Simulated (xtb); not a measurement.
**C2H6BiCl (SMILES [CH3][Bi]([CH3])[Cl]): a chain of runs**

We compute an optimisation with harmonic vibrations (singlet C2H6BiCl, GFN1-xTB), then an optimisation with harmonic vibrations (triplet Si2H3F, GFN1-xTB), then an optimisation with harmonic vibrations (triplet C2H9BiClFSi2, GFN1-xTB) of C2H6BiCl and its partners. 

The calculation is run with xtb 6.7.1 later snapshot.

### Step 1. The system as given

C2H6BiCl has 10 atoms, charge 0, and is taken as a singlet. As SMILES, `[CH3][Bi]([CH3])[Cl]`. Geometry: a GFN2-xTB relaxation, a rough one for these elements and not checked as a minimum. The run starts from this shape.

Bond lengths: C1–Bi2 2.259 Å, Bi2–C3 2.259 Å, Bi2–Cl4 2.505 Å, C1–H5 1.082 Å, C1–H6 1.079 Å, C1–H7 1.081 Å, C3–H8 1.079 Å, C3–H9 1.081 Å, C3–H10 1.082 Å. Some angles: C1–Bi2–C3 91.3°, C1–Bi2–Cl4 92.5°, C3–Bi2–Cl4 92.5°, Bi2–C1–H5 109.4°, Bi2–C1–H6 108.7°, Bi2–C1–H7 110.3°, Bi2–C3–H8 108.7°, Bi2–C3–H9 110.3°, Bi2–C3–H10 109.4°, H5–C1–H6 109.4°.

### Step 2. An optimisation with harmonic vibrations at GFN1-xTB (ALPB toluene) (run 1)

File input.xyz:

```xyz
10

C     -0.712270     1.314830    -0.685450
Bi     0.385290    -0.580440    -1.240770
C      1.079550    -0.865240     0.889960
Cl    -1.650450    -1.995500    -0.884720
H      0.004560     2.100240    -0.486350
H     -1.296560     1.128110     0.202430
H     -1.368140     1.617840    -1.489070
H      0.236230    -0.727790     1.549400
H      1.480900    -1.859660     1.023460
H      1.840880    -0.132390     1.121110
```

The run is started by

```
xtb input.xyz --gfn 1 --alpb toluene --ohess tight > input.out 2> xtb.err
```

Log:

```text
* xtb version 6.7.1
[...]
      * Solvation model:               ALPB
        Solvent                        toluene
[...]
        Solvent mass                       9.2140E+01 g/mol
[...]
          :  # basis functions                  34          :
[...]
          :  # electrons                        26          :
[...]
          :  Hamiltonian                  GFN1-xTB          :
[...]
          :  net charge                          0          :
          :  unpaired electrons                  0          :
[...]
         ::                     SUMMARY                     ::
         :::::::::::::::::::::::::::::::::::::::::::::::::::::
         :: total energy             -13.974498644776 Eh    ::
         :: w/o Gsasa/hb/shift       -13.968384785597 Eh    ::
         :: gradient norm              0.000222527206 Eh/a0 ::
         :: HOMO-LUMO gap              5.305812097189 eV    ::
         ::.................................................::
         :: SCC energy               -14.080714131718 Eh    ::
         :: -> electrostatic           0.044939154612 Eh    ::
         :: -> Gsolv                  -0.011849952250 Eh    ::
         ::    -> Gelec               -0.005736093072 Eh    ::
         ::    -> Gsasa               -0.009668839273 Eh    ::
         ::    -> Ghb                  0.000000000000 Eh    ::
         ::    -> Gshift               0.003554980094 Eh    ::
         :: repulsion energy           0.109953588229 Eh    ::
         :: dispersion energy         -0.003738101287 Eh    ::
         :: halogen bond corr.         0.000000000000 Eh    ::
[...]
          | TOTAL ENERGY              -13.974498645752 Eh   |
          | TOTAL ENTHALPY            -13.893915816016 Eh   |
          | TOTAL FREE ENERGY         -13.937538651548 Eh   |
          | GRADIENT NORM               0.000222517591 Eh/α |
[...]
```

Standard error:

```text
normal termination of xtb
```

It also wrote vibspectrum:

```text
$vibrational spectrum
#  mode     symmetry     wave number   IR intensity    selection rules
#                         cm**(-1)      (km*mol⁻¹)        IR
     1                      -0.00         0.00000          -
     2                      -0.00         0.00000          -
     3                      -0.00         0.00000          -
     4                       0.00         0.00000          -
     5                       0.00         0.00000          -
     6                       0.00         0.00000          -
     7        a             42.18         0.10055         YES
     8        a             70.19         0.06989         YES
     9        a            111.08         3.20461         YES
    10        a            121.03         3.47257         YES
    11        a            150.75         2.69157         YES
    12        a            291.16        64.21758         YES
    13        a            484.06        24.26232         YES
    14        a            489.13        38.19747         YES
    15        a            694.19        24.04343         YES
    16        a            697.39        67.33939         YES
    17        a            702.56         1.10123         YES
    18        a            750.26        48.65460         YES
    19        a           1232.73        21.74237         YES
    20        a           1236.39        27.23828         YES
    21        a           1458.42        12.88151         YES
    22        a           1459.35        15.45425         YES
    23        a           1461.98        10.52468         YES
    24        a           1463.24        12.70046         YES
    25        a           3056.98        13.96365         YES
    26        a           3057.66        11.32551         YES
    27        a           3109.38        10.52421         YES
    28        a           3109.73        14.05030         YES
    29        a           3116.67         7.66118         YES
    30        a           3116.75        10.17907         YES
$end
```

It also wrote xtbopt.xyz:

```text
10
 energy: -13.974498644776 gnorm: 0.000222527206 xtb: 6.7.1
C           -0.72224694943761        1.31267017922776       -0.68601064236972
Bi           0.39231755143553       -0.57739011894200       -1.24358980485357
C            1.07518607694137       -0.87329701982689        0.89444300823494
Cl          -1.64498399860108       -1.99319873378376       -0.89481549998615
H            0.00151594779083        2.10031112468044       -0.49670272857363
H           -1.32382118451489        1.16495990579158        0.20509742635355
H           -1.36821551785763        1.61784098912388       -1.50347292989506
H            0.25402994362879       -0.74146280743855        1.59164677949103
H            1.48935425586480       -1.86918715658053        1.01813518068191
H            1.84685387474989       -0.14124636219959        1.11526921095160
```

It took 0.31 s on 1 thread of Arm Neoverse V2, shared host.

### Step 3. Si2H3F: an optimisation with harmonic vibrations at GFN1-xTB (ALPB toluene) (run 2)

File geom.xyz:

```xyz
6

F      0.30560    -2.26491     1.25560
Si     1.18275    -1.16038     0.37240
Si    -0.17685     0.54011    -0.27278
H     -1.29689     0.17996    -1.15610
H      0.77131     1.37677    -1.00908
H     -0.78592     1.32846     0.80996
```

The run is started by

```
xtb geom.xyz --uhf 2 --alpb toluene --gfn1 --ohess tight > xtb.out 2> xtb.err
```

Log:

```text
* xtb version 6.7.1
[...]
      * Solvation model:               ALPB
        Solvent                        toluene
[...]
        Solvent mass                       9.2140E+01 g/mol
[...]
          :  # basis functions                  30          :
[...]
          :  # electrons                        18          :
[...]
          :  Hamiltonian                  GFN1-xTB          :
[...]
          :  net charge                          0          :
          :  unpaired electrons                  2          :
[...]
         ::                     SUMMARY                     ::
         :::::::::::::::::::::::::::::::::::::::::::::::::::::
         :: total energy             -10.405888140534 Eh    ::
         :: w/o Gsasa/hb/shift       -10.407328530201 Eh    ::
         :: gradient norm              0.000496252732 Eh/a0 ::
         :: HOMO-LUMO gap              1.844610585205 eV    ::
         ::.................................................::
         :: SCC energy               -10.452914426436 Eh    ::
         :: -> electrostatic           0.014528518847 Eh    ::
         :: -> Gsolv                   0.000688879140 Eh    ::
         ::    -> Gelec               -0.000751510527 Eh    ::
         ::    -> Gsasa               -0.002114590427 Eh    ::
         ::    -> Ghb                  0.000000000000 Eh    ::
         ::    -> Gshift               0.003554980094 Eh    ::
         :: repulsion energy           0.048614757905 Eh    ::
         :: dispersion energy         -0.001588472002 Eh    ::
         :: halogen bond corr.         0.000000000000 Eh    ::
[...]
          | TOTAL ENERGY              -10.405888140609 Eh   |
          | TOTAL ENTHALPY            -10.374136748259 Eh   |
          | TOTAL FREE ENERGY         -10.408545148404 Eh   |
          | GRADIENT NORM               0.000496252277 Eh/α |
[...]
```

Standard error:

```text
normal termination of xtb
```

It also wrote vibspectrum:

```text
$vibrational spectrum
#  mode     symmetry     wave number   IR intensity    selection rules
#                         cm**(-1)      (km*mol⁻¹)        IR
     1                      -0.00         0.00000          -
     2                      -0.00         0.00000          -
     3                      -0.00         0.00000          -
     4                       0.00         0.00000          -
     5                       0.00         0.00000          -
     6                       0.00         0.00000          -
     7        a            123.54        11.22949         YES
     8        a            163.25        10.74376         YES
     9        a            422.35        42.84040         YES
    10        a            448.24        61.03505         YES
    11        a            493.62         8.39019         YES
    12        a            745.75       458.28000         YES
    13        a            792.24       240.77600         YES
    14        a            823.60       603.38806         YES
    15        a            911.69       388.24444         YES
    16        a           2067.69       390.57961         YES
    17        a           2100.29       276.62814         YES
    18        a           2136.14       282.84642         YES
$end
```

It also wrote xtbopt.xyz:

```text
6
 energy: -10.405888140534 gnorm: 0.000496252732 xtb: 6.7.1
F            0.49689327941028       -2.41563903981224        1.29081162209596
Si           1.10653257420221       -1.19609084075449        0.41537013865185
Si          -0.22854114921958        0.53711149738613       -0.25635581709304
H           -1.33158770105976        0.31818643642340       -1.20138675732000
H            0.78784414126636        1.30672476812364       -0.97277871832174
H           -0.83114114454717        1.44971717863356        0.72433953196951
```

Wall time 0.14 s (1 thread of Arm Neoverse V2, shared host).

### Step 4. C2H9BiClFSi2: an optimisation with harmonic vibrations at GFN1-xTB (ALPB toluene) (run 3)

File xcontrol:

```
$chrg 0
$spin 2
$end
```

File geom.xyz:

```xyz
16

C     -0.712270     1.314830    -0.685450
Bi     0.385290    -0.580440    -1.240770
C      1.079550    -0.865240     0.889960
Cl    -1.650450    -1.995500    -0.884720
H      0.004560     2.100240    -0.486350
H     -1.296560     1.128110     0.202430
H     -1.368140     1.617840    -1.489070
H      0.236230    -0.727790     1.549400
H      1.480900    -1.859660     1.023460
H      1.840880    -0.132390     1.121110
F     -2.040340     2.887650    -3.892130
Si    -2.182970     1.457720    -4.731400
Si    -0.116910     0.710510    -5.305400
H      0.664450     1.577790    -6.200830
H     -0.464430    -0.524640    -6.008800
H      0.791690     0.399120    -4.190820
```

The run is started by

```
xtb geom.xyz --alpb toluene --input xcontrol --gfn 1 --ohess tight -P 1 > geom.out
```

Log:

```text
* xtb version 6.7.1
[...]
      * Solvation model:               ALPB
        Solvent                        toluene
[...]
        Solvent mass                       9.2140E+01 g/mol
[...]
          :  # basis functions                  64          :
[...]
          :  # electrons                        44          :
[...]
          :  Hamiltonian                  GFN1-xTB          :
[...]
          :  net charge                          0          :
          :  unpaired electrons                  2          :
[...]
         ::                     SUMMARY                     ::
         :::::::::::::::::::::::::::::::::::::::::::::::::::::
         :: total energy             -24.413436624372 Eh    ::
         :: w/o Gsasa/hb/shift       -24.407052389897 Eh    ::
         :: gradient norm              0.000251402492 Eh/a0 ::
         :: HOMO-LUMO gap              0.672266931129 eV    ::
         ::.................................................::
         :: SCC energy               -24.554242320013 Eh    ::
         :: -> electrostatic           0.044832415051 Eh    ::
         :: -> Gsolv                  -0.009102967875 Eh    ::
         ::    -> Gelec               -0.002718733400 Eh    ::
         ::    -> Gsasa               -0.009939214569 Eh    ::
         ::    -> Ghb                  0.000000000000 Eh    ::
         ::    -> Gshift               0.003554980094 Eh    ::
         :: repulsion energy           0.149515092038 Eh    ::
         :: dispersion energy         -0.008709396397 Eh    ::
         :: halogen bond corr.         0.000000000000 Eh    ::
[...]
          | TOTAL ENERGY              -24.413436623603 Eh   |
          | TOTAL ENTHALPY            -24.299004341036 Eh   |
          | TOTAL FREE ENERGY         -24.360500787041 Eh   |
          | GRADIENT NORM               0.000251414554 Eh/α |
[...]
```

Standard error:

```text
normal termination of xtb
```

It also wrote xtbopt.xyz:

```text
16
 energy: -24.413436624372 gnorm: 0.000251402492 xtb: 6.7.1
C            0.54938965861624        1.68955711534168       -0.89062234671846
Bi           1.61662712727637       -0.31461482326452       -0.78529573577950
C            0.23437821849773       -1.03319353698827        0.87964119594832
Cl          -0.67040268686381       -1.04539056053257       -2.72256756112722
H            1.23167000095934        2.45447265551444       -1.25157057969624
H            0.16381491692951        1.99146566015668        0.07907839835753
H           -0.29495161160650        1.63120432979343       -1.58884353813314
H           -0.80430990933520       -0.83453031498936        0.63086984839107
H            0.36387359669532       -2.10304232825930        1.01935271931063
H            0.47203255810775       -0.52802684966219        1.81238967783325
F           -3.38655085093321        1.91452124668256       -4.10929624296832
Si          -2.31817412547683        0.97041530691071       -3.31997024314258
Si          -0.44441520505413        0.39318379022914       -4.66219682652706
H           -0.58595624867685        1.37907925424331       -5.77302835573038
H           -0.35615212200225       -0.82072219449932       -5.46262862125533
H            0.88053488980687        0.76373584775173       -4.18469145887222
```

Wall time 3 s (1 thread of Arm Neoverse V2, shared host).

### Step 5. Outcome

| quantity | value |
| --- | --- |
| run 1, GFN1-xTB: total energy at the end | -13.97450 Eh |
| run 1, GFN1-xTB: dipole moment | 6.67 D |
| run 1, GFN1-xTB: HOMO energy | -11.42 eV |
| run 1, GFN1-xTB: LUMO energy | -6.11 eV |
| run 1, GFN1-xTB: HOMO–LUMO gap | 5.31 eV |
| run 1, GFN1-xTB: dispersion energy | -9.81 kJ/mol |
| run 1, GFN1-xTB: solvent term in the energy | -31.1 kJ/mol |
| run 1, GFN1-xTB: lowest harmonic wavenumber | 42 cm⁻¹ |
| run 1, GFN1-xTB: highest harmonic wavenumber | 3117 cm⁻¹ |
| run 1, GFN1-xTB: zero-point energy | 188.3 kJ/mol |
| Si2H3F: total energy at the end | -10.40589 Eh |
| Si2H3F: dipole moment | 1.02 D |
| Si2H3F: HOMO energy (partly filled) | -8.17 eV |
| Si2H3F: LUMO energy | -6.33 eV |
| Si2H3F: dispersion energy | -4.17 kJ/mol |
| Si2H3F: solvent term in the energy | 1.8 kJ/mol |
| Si2H3F: lowest harmonic wavenumber | 124 cm⁻¹ |
| Si2H3F: highest harmonic wavenumber | 2136 cm⁻¹ |
| Si2H3F: zero-point energy | 67.2 kJ/mol |
| C2H9BiClFSi2: total energy at the end | -24.41344 Eh |
| C2H9BiClFSi2: dipole moment | 3.92 D |
| C2H9BiClFSi2: HOMO energy (partly filled) | -8.09 eV |
| C2H9BiClFSi2: LUMO energy | -7.42 eV |
| C2H9BiClFSi2: dispersion energy | -22.87 kJ/mol |
| C2H9BiClFSi2: solvent term in the energy | -23.9 kJ/mol |
| C2H9BiClFSi2: lowest harmonic wavenumber | 8 cm⁻¹ |

What this shows: All 24 modes (run 1, GFN1-xTB) are real, so the shape is a minimum at this level. Mulliken charges (run 1, GFN1-xTB) run from -0.50 on Cl4 to +0.75 on Bi2. All 12 modes (Si2H3F) are real, so the shape is a minimum at this level. All 42 modes (C2H9BiClFSi2) are real, though the softest (8 cm⁻¹) is within numerical noise. Mulliken charges (C2H9BiClFSi2) run from -0.31 on Cl4 to +0.58 on Bi2.
